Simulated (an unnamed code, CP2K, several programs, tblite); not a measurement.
Energy against volume for an ordered 4-atom cell of LiTlSe2 on the zincblende lattice (P-4m2), at fixed shape and fractional coordinates, computed by several methods (PBE and r2SCAN, where shown, with plane waves in the unnamed code); the cell shown is that of r2SCAN. With free coordinates or axes held, a curve is too stiff, and on another method's shape its minimum isn't the method's own volume. The symmetry is P-4m2 (No. 115, tetragonal); a = 4.264 Å, c = 5.980 Å in the conventional setting, 27.18 Å³ an atom. Li has 4 Se at 2.53 Å; Se has 2 Li at 2.53 Å and 2 Tl at 2.68 Å; Tl has 4 Se at 2.68 Å. These are computed values for a spin-unpolarised cell that may be hypothetical; none is a measurement. Energies count from each curve's lowest point; fits are third-order Birch-Murnaghan.

Space group P-4m2 (No. 115). a = 4.264 Å, b = 4.264 Å, c = 5.980 Å, α = 90.00°, β = 90.00°, γ = 90.00°

| atom | site | symmetry | x | y | z |
| --- | --- | --- | --- | --- | --- |
| Li | 1a | -4m2 | 0.0000 | 0.0000 | 0.0000 |
| Se | 2g | 2mm. | 0.0000 | 0.5000 | 0.2292 |
| Tl | 1c | -4m2 | 0.5000 | 0.5000 | 0.5000 |

GFN1-xTB (tblite), on the shape of the cell shown, as a cluster of 32 atoms at the zone centre:
```tsv
V (Å³/atom)	E (meV/atom)
23.920	107.42
25.551	36.49
27.182	4.36
28.813	0.00
30.444	15.95
```
This method gives a far smaller gap than DFT in a full basis, or none.
V₀ = 28.28 Å³ an atom and B₀ = 38 GPa.

PBE/SZV (CP2K), on the shape of the cell shown:
```tsv
V (Å³/atom)	E (meV/atom)
23.920	229.02
25.551	114.79
27.182	46.24
28.813	10.98
30.444	0.00
```
The lowest point is an end point, so the minimum isn't bracketed.

r2SCAN, on the shape of its own relaxed cell:
```
V (Å³/atom)  E (meV/atom)
     25.551         14.19
     26.366          3.37
     27.182          0.00
     27.997          2.90
     28.813         11.07
```
V₀ = 27.19 Å³ an atom and B₀ = 41 GPa.

Task: GFN2-xTB (tblite), on the shape of the cell shown, as a cluster of 32 atoms at the zone centre, gives
```csv
V (Å³/atom),E (meV/atom)
23.920,98.07
25.551,42.02
27.182,11.27
28.813,0.00
30.444,2.84
```
What equilibrium volume and bulk modulus follow?

Result: V₀ = 29.24 Å³ an atom and B₀ = 23 GPa.

Task: PBE, on the shape of its own relaxed cell, gives
```tsv
V (Å³/atom)	E (meV/atom)
26.345	12.53
27.186	2.95
28.026	0.00
28.867	2.62
29.708	9.91
```
What equilibrium volume and bulk modulus follow?

Result: V₀ = 28.03 Å³ an atom and B₀ = 35 GPa.

Spin-orbit coupling is left out; in compounds of Pb, Bi, Tl or Hg it can lower a gap by up to about 1 eV, split its edges or invert the bands.

Wall-clock times, where recorded: PBE single point in the unnamed code (5 runs, 4 atoms), 4.6 to 5.3 s each on 2 threads; r2SCAN single point in the unnamed code (5 runs, 4 atoms), 12 s each on 2 threads. They ran on Arm Neoverse V1. The times give a sense of scale, and aren't a controlled comparison. The hosts were shared with other jobs. The unnamed code was a development build.
